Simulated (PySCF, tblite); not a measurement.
# C4H15ClHfO3Si, an adsorbate on a surface model (hafnia monomer): infrared bands, NMR shifts, interaction energy and core binding energies, part 2 of 3

tblite 0.8.0 and PySCF 2.14.0. Atoms count from 0, parts from 1. The steps go on from the part before.

### 4 NMR shieldings: PBE0/def2-SVP+pcSseg-1

The job: settings as JSON, then the geometry in Å.

```
{"job": {"kind": "nmr", "xc": "PBE0", "basis": {"default": "pcSseg-1", "Hf": "def2-SVP"}}, "charge": 0, "multiplicity": 1, "parts": [{"atoms": "0-10", "charge": 0, "multiplicity": 1}, {"atoms": "11-24", "charge": 0, "multiplicity": 1}]}
O     -0.479348    -2.090735    -0.441372
Hf    -0.777509    -0.449039     0.484036
O     -2.392195     0.522641     0.570844
O      0.104569     0.080404     2.076739
C      0.367532     0.810538    -0.916449
H      0.045722    -2.059253    -1.246888
H     -2.422008     0.943275     1.436447
H      0.750977     0.779198     1.938394
H      0.168194     1.867560    -0.709463
H      1.448868     0.651795    -0.821545
H      0.097375     0.629518    -1.962484
C     -3.686719    -2.095748    -0.698403
Si    -3.246673    -3.206346     0.788783
C     -2.214742    -4.746929     0.351854
C     -4.775191    -3.636397     1.844671
Cl    -2.066095    -2.038326     2.068249
H     -2.835156    -1.447434    -0.932878
H     -4.534051    -1.450568    -0.477184
H     -3.932410    -2.668117    -1.588223
H     -1.955526    -5.310940     1.243522
H     -1.289260    -4.445695    -0.131660
H     -2.748103    -5.413618    -0.317820
H     -5.315379    -2.746309     2.151442
H     -4.492917    -4.173717     2.744131
H     -5.461282    -4.264140     1.287125
```

Method: GIAO PBE0/pcSseg-1 Hf:def2-SVP NMR shielding, scalar relativity only through core potentials, gas phase.

Output:

```text
coarse grid: 94912 points
cycle   1  E = -1183.7452773479  dE = -1.186e+01  |g| = 1.534e+00  |ddm| = 8.309e+00
cycle   2  E = -1183.3831090914  dE =  3.622e-01  |g| = 2.086e+00  |ddm| = 3.636e+00
cycle   3  E = -1184.2567263199  dE = -8.736e-01  |g| = 2.970e-01  |ddm| = 2.276e+00
cycle   4  E = -1184.2732514407  dE = -1.653e-02  |g| = 9.076e-02  |ddm| = 3.211e-01
cycle   5  E = -1184.2750858397  dE = -1.834e-03  |g| = 1.349e-02  |ddm| = 8.755e-02
cycle   6  E = -1184.2751224992  dE = -3.666e-05  |g| = 5.617e-03  |ddm| = 1.593e-02
cycle   7  E = -1184.2751279194  dE = -5.420e-06  |g| = 2.167e-03  |ddm| = 4.952e-03
final grid: 198088 points
cycle   8  E = -1184.2750013219  dE =  1.176e-06  |g| = 3.734e-03  |ddm| = 5.920e-03
cycle   9  E = -1184.2749957740  dE =  5.548e-06  |g| = 6.707e-03  |ddm| = 6.537e-03
cycle  10  E = -1184.2750038302  dE = -8.056e-06  |g| = 2.144e-04  |ddm| = 4.206e-03
cycle  11  E = -1184.2750038402  dE = -1.003e-08  |g| = 4.060e-05  |ddm| = 2.219e-04
cycle  12  E = -1184.2750038405  dE = -3.006e-10  |g| = 1.410e-05  |ddm| = 3.962e-05
converged SCF energy = -1184.2750038405

GIAO shielding tensors (ppm)
atom      isotropic    diamagn.    paramagn.     s11        s22        s33       span
  0 O      126.731     400.977    -274.246     28.650     88.190    263.353    234.703
  1 Hf         nan         nan         nan        nan        nan        nan        nan
  2 O       61.106     397.959    -336.853   -232.174    158.789    256.705    488.879
  3 O      125.348     398.090    -272.743     25.102     47.141    303.800    278.698
  4 C      178.215     261.394     -83.179    165.137    173.738    195.771     30.634
  5 H       27.682      36.548      -8.866     23.667     25.251     34.129     10.462
  6 H       24.909      35.427     -10.518     21.203     25.066     28.457      7.254
  7 H       28.095      34.596      -6.501     24.215     24.537     35.534     11.319
  8 H       31.713      34.319      -2.606     28.955     30.062     36.121      7.167
  9 H       32.139      34.985      -2.846     29.690     29.998     36.730      7.041
 10 H       32.036      34.472      -2.436     29.119     30.725     36.265      7.146
 11 C      177.169     258.674     -81.505    170.185    178.151    183.170     12.984
 12 Si     304.156     879.816    -575.660    289.464    307.690    315.314     25.850
 13 C      182.106     254.935     -72.829    170.996    181.762    193.561     22.566
 14 C      181.234     250.081     -68.848    172.828    177.957    192.916     20.087
 15 Cl     883.458    1157.728    -274.270    837.020    886.169    927.185     90.164
 16 H       30.063      39.719      -9.656     25.558     28.303     36.329     10.771
 17 H       30.723      31.953      -1.229     27.345     27.916     36.909      9.564
 18 H       31.080      30.265       0.815     27.104     28.224     37.913     10.809
 19 H       31.300      28.749       2.550     27.224     28.724     37.951     10.727
 20 H       29.978      35.825      -5.848     23.878     29.816     36.239     12.362
 21 H       31.652      26.244       5.408     27.460     28.220     39.276     11.816
 22 H       31.153      29.375       1.777     26.637     29.344     37.477     10.840
 23 H       31.191      26.194       4.998     26.909     28.929     37.736     10.826
 24 H       31.481      22.389       9.091     27.094     28.351     38.996     11.902

== part 1 alone, relaxed ==
coarse grid: 44392 points
cycle   1  E = -314.8657299405  dE = -1.232e+01  |g| = 1.325e+00  |ddm| = 7.702e+00
cycle   2  E = -314.6720792655  dE =  1.937e-01  |g| = 1.726e+00  |ddm| = 2.587e+00
cycle   3  E = -315.2222108408  dE = -5.501e-01  |g| = 2.860e-01  |ddm| = 1.431e+00
cycle   4  E = -315.2395971783  dE = -1.739e-02  |g| = 4.095e-02  |ddm| = 2.938e-01
cycle   5  E = -315.2399844686  dE = -3.873e-04  |g| = 1.162e-02  |ddm| = 4.278e-02
cycle   6  E = -315.2400166117  dE = -3.214e-05  |g| = 3.405e-03  |ddm| = 1.247e-02
cycle   7  E = -315.2400194730  dE = -2.861e-06  |g| = 2.998e-04  |ddm| = 2.997e-03
final grid: 92440 points
cycle   8  E = -315.2399786978  dE = -3.515e-08  |g| = 3.104e-04  |ddm| = 6.940e-04
cycle   9  E = -315.2399786709  dE =  2.696e-08  |g| = 4.987e-04  |ddm| = 4.733e-04
cycle  10  E = -315.2399787156  dE = -4.473e-08  |g| = 4.665e-05  |ddm| = 2.956e-04
cycle  11  E = -315.2399787160  dE = -4.250e-10  |g| = 1.011e-05  |ddm| = 3.920e-05
converged SCF energy = -315.2399787160

GIAO shielding tensors (ppm)
atom      isotropic    diamagn.    paramagn.     s11        s22        s33       span
  0 O      100.976     391.562    -290.586   -140.147    130.361    312.715    452.863
  1 Hf         nan         nan         nan        nan        nan        nan        nan
  2 O      100.498     391.628    -291.131   -145.090    132.840    313.742    458.832
  3 O       98.083     391.697    -293.613   -149.083    130.380    312.954    462.037
  4 C      183.632     255.931     -72.299    176.979    177.441    196.475     19.496
  5 H       26.014      30.956      -4.942     21.720     24.069     32.253     10.533
  6 H       25.889      30.967      -5.078     21.528     23.928     32.210     10.682
  7 H       25.845      31.021      -5.176     21.555     23.978     32.002     10.447
  8 H       31.652      30.954       0.698     28.855     29.298     36.802      7.946
  9 H       31.637      30.933       0.704     28.842     29.299     36.770      7.928
 10 H       31.657      30.933       0.725     28.869     29.307     36.795      7.926

== part 2 alone, relaxed ==
coarse grid: 12088 points
cycle   1  E = -868.9546482763  dE =  1.468e-01  |g| = 5.196e-01  |ddm| = 3.168e+00
cycle   2  E = -868.9504427298  dE =  4.206e-03  |g| = 5.409e-01  |ddm| = 8.580e-01
cycle   3  E = -869.0232574240  dE = -7.281e-02  |g| = 2.403e-02  |ddm| = 4.332e-01
cycle   4  E = -869.0233755622  dE = -1.181e-04  |g| = 1.585e-02  |ddm| = 5.085e-02
cycle   5  E = -869.0234323197  dE = -5.676e-05  |g| = 1.605e-03  |ddm| = 1.838e-02
cycle   6  E = -869.0234327981  dE = -4.784e-07  |g| = 8.948e-04  |ddm| = 2.991e-03
final grid: 105648 points
cycle   7  E = -869.0513665631  dE = -2.755e-05  |g| = 7.546e-03  |ddm| = 1.840e-02
cycle   8  E = -869.0513641127  dE =  2.450e-06  |g| = 8.002e-03  |ddm| = 1.148e-02
cycle   9  E = -869.0513799102  dE = -1.580e-05  |g| = 5.294e-04  |ddm| = 5.987e-03
cycle  10  E = -869.0513799546  dE = -4.433e-08  |g| = 1.394e-04  |ddm| = 7.000e-04
cycle  11  E = -869.0513799593  dE = -4.736e-09  |g| = 2.870e-05  |ddm| = 1.938e-04
cycle  12  E = -869.0513799595  dE = -1.546e-10  |g| = 7.230e-06  |ddm| = 3.994e-05
converged SCF energy = -869.0513799595

GIAO shielding tensors (ppm)
atom      isotropic    diamagn.    paramagn.     s11        s22        s33       span
  0 C      182.105     254.770     -72.665    172.438    180.709    193.168     20.730
  1 Si     318.597     878.645    -560.048    309.467    309.631    336.692     27.225
  2 C      182.119     254.766     -72.647    172.523    180.654    193.179     20.656
  3 C      182.084     254.776     -72.691    172.405    180.692    193.155     20.750
  4 Cl     941.560    1149.181    -207.622    916.004    917.247    991.429     75.425
  5 H       31.284      30.632       0.652     27.176     28.900     37.775     10.599
  6 H       31.282      30.621       0.661     27.176     28.922     37.746     10.570
  7 H       31.649      31.811      -0.163     27.377     28.787     38.782     11.405
  8 H       31.286      30.636       0.650     27.185     28.921     37.752     10.567
  9 H       31.286      30.622       0.664     27.170     28.894     37.794     10.625
 10 H       31.648      31.815      -0.167     27.383     28.791     38.770     11.387
 11 H       31.290      30.642       0.648     27.182     28.909     37.780     10.599
 12 H       31.289      30.646       0.643     27.186     28.917     37.766     10.580
 13 H       31.649      31.823      -0.174     27.394     28.790     38.764     11.370
```

Run time: 1.9 min. Hardware: 1 thread of AMD EPYC 7R43, shared host; peak memory 1.4 GiB.

The references, computed at this level on geometries of the same kind, shield at (ppm): ¹H TMS 31.72, ¹³C TMS 186.9, ²⁹Si TMS 349.2, ¹⁷O H2O 336.1, ³⁵Cl HCl 950. Their shielding less the atom's gives the shift. The references are single molecules in the gas phase, so shifts against H2O, NH3, PH3, H3PO4 or CFCl3 are not on the usual liquid scales and can be off by tens of ppm.

| atoms | environment | σ (ppm) | δ (ppm) |
| --- | --- | --- | --- |
| C11 | carbon bonded to Si, 3 H | 177.2 | 9.8 |
| C4 | carbon bonded to Hf, 3 H | 178.2 | 8.7 |
| C14 | carbon bonded to Si, 3 H | 181.2 | 5.7 |
| C13 | carbon bonded to Si, 3 H | 182.1 | 4.8 |
| H6 | hydrogen on an oxygen bonded to Hf | 24.91 | 6.81 |
| H5 | hydrogen on an oxygen bonded to Hf | 27.68 | 4.03 |
| H7 | hydrogen on an oxygen bonded to Hf | 28.10 | 3.62 |
| H20 | hydrogen on a carbon bonded to Si | 29.98 | 1.74 |
| H16 | hydrogen on a carbon bonded to Si | 30.06 | 1.65 |
| H17 | hydrogen on a carbon bonded to Si | 30.72 | 0.99 |
| H18 | hydrogen on a carbon bonded to Si | 31.08 | 0.64 |
| H22 | hydrogen on a carbon bonded to Si | 31.15 | 0.56 |
| H23 | hydrogen on a carbon bonded to Si | 31.19 | 0.53 |
| H19 | hydrogen on a carbon bonded to Si | 31.30 | 0.42 |
| H24 | hydrogen on a carbon bonded to Si | 31.48 | 0.24 |
| H21 | hydrogen on a carbon bonded to Si | 31.65 | 0.06 |
| H8 | hydrogen on a carbon bonded to Hf | 31.71 | 0.00 |
| H10 | hydrogen on a carbon bonded to Hf | 32.04 | -0.32 |
| H9 | hydrogen on a carbon bonded to Hf | 32.14 | -0.42 |
| O2 | oxygen bonded to Hf, H | 61.1 | 275.0 |
| O3 | oxygen bonded to Hf, H | 125.3 | 210.7 |
| O0 | oxygen bonded to Hf, H | 126.7 | 209.3 |
| Si12 | silicon bonded to 3 C, Cl | 304.2 | 45.0 |
| Cl15 | chlorine bonded to Hf, Si | 883 | 66 |

Atoms past Kr carry core potentials, so their printed shieldings have no meaning and are left out of the table.

The run also stored atomic charges by several schemes (e):

| atoms | Mulliken | ESP fit |
| --- | --- | --- |
| O0 | -0.60 | -0.94 |
| Hf1 | 1.11 | 1.58 |
| O2 | -0.55 | -0.83 |
| O3 | -0.55 | -0.81 |
| C4 | -0.83 | -0.88 |
| C11 | -0.63 | -0.79 |
| Si12 | 0.99 | 0.99 |
| C13 | -0.61 | -0.77 |
| C14 | -0.61 | -0.79 |
| Cl15 | -0.37 | -0.24 |

Mayer bond orders: O0–Hf1 0.99, Hf1–O2 1.12, Hf1–O3 1.12, Hf1–C4 0.84, C11–Si12 0.97, Si12–C13 1.00, Si12–C14 0.99, Si12–Cl15 0.73, Hf1–Cl15 0.21.

With diffuse functions Mulliken charges and Mayer bond orders lose their meaning; the other schemes are steadier.

Against the parts alone, each relaxed by itself:

| atom | σ alone (ppm) | σ in the cluster | shift on binding (ppm) |
| --- | --- | --- | --- |
| Cl15 | 941.56 | 883.46 | +58.10 |
| O2 | 100.50 | 61.11 | +39.39 |
| O3 | 98.08 | 125.35 | -27.26 |
| O0 | 100.98 | 126.73 | -25.75 |
| Si12 | 318.60 | 304.16 | +14.44 |
| H7 | 25.84 | 28.10 | -2.25 |
| H5 | 26.01 | 27.68 | -1.67 |
| H20 | 31.29 | 29.98 | +1.31 |
| H16 | 31.28 | 30.06 | +1.22 |

### 5 Interaction energy: PBE0-D3(BJ)/def2-SVP

The job, as its differences from that of step 4:

```diff
@@ -1,2 +1,2 @@
-{"job": {"kind": "nmr", "xc": "PBE0", "basis": {"default": "pcSseg-1", "Hf": "def2-SVP"}}, "charge": 0, "multiplicity": 1, "parts": [{"atoms": "0-10", "charge": 0, "multiplicity": 1}, {"atoms": "11-24", "charge": 0, "multiplicity": 1}]}
+{"job": {"kind": "inter", "xc": "PBE0", "basis": "def2-SVP", "disp": "d3bj", "pairs": false}, "charge": 0, "multiplicity": 1, "parts": [{"atoms": "0-10", "charge": 0, "multiplicity": 1}, {"atoms": "11-24", "charge": 0, "multiplicity": 1}]}
 O     -0.479348    -2.090735    -0.441372
```

Level: PBE0-D3(BJ)/def2-SVP interaction energy, counterpoise and uncorrected, gas phase.

Output:

```text
part 1, own basis, geometry of the cluster
coarse grid: 44392 points
cycle   1  E = -314.6864760090  dE = -1.234e+01  |g| = 1.302e+00  |ddm| = 7.780e+00
cycle   2  E = -314.4595339692  dE =  2.269e-01  |g| = 1.726e+00  |ddm| = 2.842e+00
cycle   3  E = -315.0372517081  dE = -5.777e-01  |g| = 2.759e-01  |ddm| = 1.577e+00
cycle   4  E = -315.0542543064  dE = -1.700e-02  |g| = 4.106e-02  |ddm| = 3.221e-01
cycle   5  E = -315.0546703607  dE = -4.161e-04  |g| = 1.126e-02  |ddm| = 4.934e-02
cycle   6  E = -315.0546952674  dE = -2.491e-05  |g| = 3.777e-03  |ddm| = 1.124e-02
cycle   7  E = -315.0546979555  dE = -2.688e-06  |g| = 1.048e-03  |ddm| = 3.324e-03
final grid: 92440 points
cycle   8  E = -315.0546680024  dE =  2.971e-07  |g| = 1.651e-03  |ddm| = 2.446e-03
cycle   9  E = -315.0546669900  dE =  1.012e-06  |g| = 2.745e-03  |ddm| = 3.494e-03
cycle  10  E = -315.0546686107  dE = -1.621e-06  |g| = 1.985e-04  |ddm| = 2.113e-03
cycle  11  E = -315.0546686198  dE = -9.040e-09  |g| = 2.229e-05  |ddm| = 1.802e-04
cycle  12  E = -315.0546686199  dE = -1.168e-10  |g| = 3.517e-06  |ddm| = 2.314e-05
converged SCF energy = -315.0546686199

part 2, own basis, geometry of the cluster
coarse grid: 12088 points
cycle   1  E = -868.6122054095  dE =  6.362e-02  |g| = 4.873e-01  |ddm| = 3.476e+00
cycle   2  E = -868.6123602642  dE = -1.549e-04  |g| = 4.890e-01  |ddm| = 1.090e+00
cycle   3  E = -868.6760178462  dE = -6.366e-02  |g| = 2.218e-02  |ddm| = 5.240e-01
cycle   4  E = -868.6761311410  dE = -1.133e-04  |g| = 1.068e-02  |ddm| = 5.003e-02
cycle   5  E = -868.6761613991  dE = -3.026e-05  |g| = 1.640e-03  |ddm| = 1.734e-02
cycle   6  E = -868.6761621280  dE = -7.289e-07  |g| = 5.087e-04  |ddm| = 2.826e-03
final grid: 105648 points
cycle   7  E = -868.7734973546  dE = -2.164e-05  |g| = 7.173e-03  |ddm| = 2.021e-02
cycle   8  E = -868.7734954852  dE =  1.869e-06  |g| = 7.684e-03  |ddm| = 1.359e-02
cycle   9  E = -868.7735108315  dE = -1.535e-05  |g| = 3.888e-04  |ddm| = 6.998e-03
cycle  10  E = -868.7735108725  dE = -4.102e-08  |g| = 6.149e-05  |ddm| = 7.587e-04
cycle  11  E = -868.7735108734  dE = -8.863e-10  |g| = 2.758e-05  |ddm| = 1.124e-04
converged SCF energy = -868.7735108734

part 1, own basis, relaxed alone
coarse grid: 44392 points
cycle   1  E = -314.7028118729  dE = -1.235e+01  |g| = 1.278e+00  |ddm| = 7.821e+00
cycle   2  E = -314.5229937150  dE =  1.798e-01  |g| = 1.644e+00  |ddm| = 3.000e+00
cycle   3  E = -315.0453588811  dE = -5.224e-01  |g| = 2.854e-01  |ddm| = 1.696e+00
cycle   4  E = -315.0634468931  dE = -1.809e-02  |g| = 3.756e-02  |ddm| = 3.263e-01
cycle   5  E = -315.0637869523  dE = -3.401e-04  |g| = 1.142e-02  |ddm| = 4.769e-02
cycle   6  E = -315.0638197350  dE = -3.278e-05  |g| = 2.651e-03  |ddm| = 1.359e-02
cycle   7  E = -315.0638215666  dE = -1.832e-06  |g| = 2.879e-04  |ddm| = 2.968e-03
final grid: 92440 points
cycle   8  E = -315.0637898081  dE = -2.374e-08  |g| = 3.105e-04  |ddm| = 8.084e-04
cycle   9  E = -315.0637897810  dE =  2.711e-08  |g| = 4.864e-04  |ddm| = 5.951e-04
cycle  10  E = -315.0637898276  dE = -4.663e-08  |g| = 5.068e-05  |ddm| = 3.650e-04
cycle  11  E = -315.0637898281  dE = -5.334e-10  |g| = 1.063e-05  |ddm| = 4.991e-05
converged SCF energy = -315.0637898281

part 2, own basis, relaxed alone
coarse grid: 12088 points
cycle   1  E = -868.6126163616  dE =  1.088e-01  |g| = 4.875e-01  |ddm| = 3.494e+00
cycle   2  E = -868.6114774203  dE =  1.139e-03  |g| = 4.925e-01  |ddm| = 1.047e+00
cycle   3  E = -868.6759224441  dE = -6.445e-02  |g| = 2.542e-02  |ddm| = 5.030e-01
cycle   4  E = -868.6760757406  dE = -1.533e-04  |g| = 1.144e-02  |ddm| = 5.713e-02
cycle   5  E = -868.6761101238  dE = -3.438e-05  |g| = 2.104e-03  |ddm| = 1.885e-02
cycle   6  E = -868.6761114014  dE = -1.278e-06  |g| = 4.214e-04  |ddm| = 3.237e-03
final grid: 105648 points
cycle   7  E = -868.7742348580  dE = -2.007e-05  |g| = 7.149e-03  |ddm| = 1.966e-02
cycle   8  E = -868.7742326028  dE =  2.255e-06  |g| = 7.762e-03  |ddm| = 1.362e-02
cycle   9  E = -868.7742483002  dE = -1.570e-05  |g| = 3.752e-04  |ddm| = 7.087e-03
cycle  10  E = -868.7742483390  dE = -3.889e-08  |g| = 6.139e-05  |ddm| = 7.257e-04
cycle  11  E = -868.7742483399  dE = -8.918e-10  |g| = 2.625e-05  |ddm| = 1.071e-04
converged SCF energy = -868.7742483399

cluster
final grid: 198088 points
cycle   1  E = -1183.8238800127  dE = -3.946e-02  |g| = 1.137e-01  |ddm| = 1.097e+00
cycle   2  E = -1183.8234870092  dE =  3.930e-04  |g| = 1.276e-01  |ddm| = 2.677e-01
cycle   3  E = -1183.8271761630  dE = -3.689e-03  |g| = 2.630e-02  |ddm| = 1.388e-01
cycle   4  E = -1183.8273164397  dE = -1.403e-04  |g| = 5.021e-03  |ddm| = 2.512e-02
cycle   5  E = -1183.8273213779  dE = -4.938e-06  |g| = 1.908e-03  |ddm| = 7.488e-03
cycle   6  E = -1183.8273222254  dE = -8.475e-07  |g| = 6.358e-04  |ddm| = 2.768e-03
cycle   7  E = -1183.8273223086  dE = -8.320e-08  |g| = 1.738e-04  |ddm| = 6.529e-04
cycle   8  E = -1183.8273223148  dE = -6.203e-09  |g| = 4.673e-05  |ddm| = 2.056e-04
cycle   9  E = -1183.8273223153  dE = -4.911e-10  |g| = 1.520e-05  |ddm| = 6.039e-05
converged SCF energy = -1183.8273223153

part 1 in the basis of the cluster
final grid: 198088 points
cycle   1  E = -315.0581051166  dE = -3.446e-03  |g| = 7.894e-03  |ddm| = 4.994e-01
cycle   2  E = -315.0581091545  dE = -4.038e-06  |g| = 9.702e-03  |ddm| = 2.626e-02
cycle   3  E = -315.0581260062  dE = -1.685e-05  |g| = 1.820e-03  |ddm| = 7.899e-03
cycle   4  E = -315.0581266398  dE = -6.337e-07  |g| = 5.843e-04  |ddm| = 2.450e-03
cycle   5  E = -315.0581267313  dE = -9.146e-08  |g| = 5.324e-05  |ddm| = 8.368e-04
cycle   6  E = -315.0581267316  dE = -3.222e-10  |g| = 4.031e-05  |ddm| = 7.350e-05
cycle   7  E = -315.0581267319  dE = -3.042e-10  |g| = 7.099e-06  |ddm| = 3.334e-05
converged SCF energy = -315.0581267319

part 2 in the basis of the cluster
final grid: 198088 points
cycle   1  E = -868.7788540229  dE = -5.353e-03  |g| = 1.381e-02  |ddm| = 5.066e-01
cycle   2  E = -868.7789071205  dE = -5.310e-05  |g| = 9.216e-03  |ddm| = 4.811e-02
cycle   3  E = -868.7789297468  dE = -2.263e-05  |g| = 1.757e-03  |ddm| = 1.677e-02
cycle   4  E = -868.7789305038  dE = -7.570e-07  |g| = 7.834e-04  |ddm| = 3.673e-03
cycle   5  E = -868.7789306844  dE = -1.806e-07  |g| = 4.515e-05  |ddm| = 9.824e-04
cycle   6  E = -868.7789306849  dE = -5.414e-10  |g| = 1.295e-05  |ddm| = 7.078e-05
converged SCF energy = -868.7789306849

Interaction energy (kcal/mol)
  counterpoise        1.287
  uncorrected        -4.297
  dispersion part    -4.822
  deformation         6.013
  binding             7.299

Decomposition of the uncorrected value (kcal/mol)
  electrostatic     -34.458
  Pauli              61.903
  orbital           -26.920
  dispersion         -4.822

Charge of each part in the cluster: -0.071 0.071
```

Wall time 77 s (1 thread of AMD EPYC 7R43, shared host); peak memory 0.95 GiB.

Contacts at this geometry (a selection, picked against the atoms' radii; other short pairs can be missing):

| atoms | distance (Å) | kind (by distance and angle) | angle (°) |
| --- | --- | --- | --- |
| Hf1···Cl15 | 2.59 | bonding distance | – |
| Si12···O0 | 3.23 | tetrel bond | 168 |
| H16···O0 | 2.49 | weak hydrogen bond | 123 |
| H20···O0 | 2.51 | weak hydrogen bond | 126 |
| Hf1···H16 | 2.69 | inside the van der Waals sum | – |

The decomposition goes in steps from the parts' own densities: electrostatics between them unchanged, then the rise on making their orbitals orthogonal (called Pauli here; it holds the exchange-correlation between the parts too, so it can be small or negative at long range), then orbital relaxation, then the dispersion term. Charges of the parts share the cluster's density out in proportion to the parts' own densities.

The SCF energies in the log hold no dispersion term; the tabulated energies do.

The parts:

| part | SMILES | deformation (kcal/mol) | HOMO alone (eV) | charge in the cluster (e) |
| --- | --- | --- | --- | --- |
| 1 | [CH3][Hf]([OH])([OH])[OH] | 5.51 | -7.12 | -0.071 |
| 2 | C[Si](C)(C)Cl | 0.50 | -8.22 | 0.071 |

[end of part 2 of 3]
